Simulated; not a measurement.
# Gd2SbC4: a trial structure relaxed

Computed with an electronic-structure code (DFT PBE, scalar-relativistic, plane waves, PAW, unless a step's input says otherwise).

## (1) The system as given

The structure is tetragonal, space group P4/mmm (No. 123). The conventional cell has a = 6.189 Å, b = 6.189 Å, c = 3.592 Å, α = 90.00°, β = 90.00°, γ = 90.00°. Gd (site symmetry mmm) is surrounded by 8 C at 2.84 Å. Around Sb (site symmetry 4/mmm) lie 4 C at 2.03 Å. C (site symmetry m2m) is surrounded by 1 Sb at 2.03 Å and 4 Gd at 2.84 Å.

Coordinates:

```cif
data_structure
_symmetry_space_group_name_H-M 'P4/mmm'
_symmetry_Int_Tables_number 123
_cell_length_a 6.1891
_cell_length_b 6.1891
_cell_length_c 3.5922
_cell_angle_alpha 90.000
_cell_angle_beta 90.000
_cell_angle_gamma 90.000
_cell_volume 137.60
loop_
_atom_site_label
_atom_site_type_symbol
_atom_site_symmetry_multiplicity
_atom_site_Wyckoff_symbol
_atom_site_fract_x
_atom_site_fract_y
_atom_site_fract_z
_atom_site_occupancy
Gd1 Gd 2 e 0.50000 0.00000 0.50000 1
Sb1 Sb 1 a 0.00000 0.00000 0.00000 1
C1 C 4 j 0.23222 0.76778 0.00000 1
```

Recipe of the guess: species swapped into a database cell of K2PdCl4 (P4/mmm, No. 123), with Gd on the K sites, Sb on the Pd sites and C on the Cl sites. Its size is a rough estimate.

## (2) A first look at the guess

Input file input.yaml:

```yaml
crystal:
  lattice:
    - [6.18905086, 0.0, 0.0]
    - [0.0, 6.18905086, 0.0]
    - [0.0, 0.0, 3.59220163]
  atoms:
    - { symbol: Gd, position: [0.5, 0.0, 0.5], spin: 7.0 }
    - { symbol: Gd, position: [0.0, 0.5, 0.5], spin: 7.0 }
    - { symbol: Sb, position: [0.0, 0.0, 0.0] }
    - { symbol: C, position: [0.23222436, 0.76777564, 0.0] }
    - { symbol: C, position: [0.23222436, 0.23222436, 0.0] }
    - { symbol: C, position: [0.76777564, 0.76777564, 0.0] }
    - { symbol: C, position: [0.76777564, 0.23222436, 0.0] }
basis:
  ecutwfc: 420
kpoints:
  mp_grid: { grid: [4, 4, 6] }
hamiltonian:
  xc: pbe
scf:
  occupations: { method: gaussian, width: 0.1 }
  lower_state_search: "off"
output:
  forces: true
  stress: true
  eigenvalues: true
  populations: true
magnetization:
  spin_polarized: true
```

On the command line:

```sh
dft run input.yaml --threads 1 --pin off --max-ram 2048MiB --backend cpu --events-out ev --progress --plain --runs-dir out
```

Q: Estimate wall time and peak memory on 1 thread of Arm Neoverse V2, shared host.

About 40 s, with a peak of 0.55 GiB.
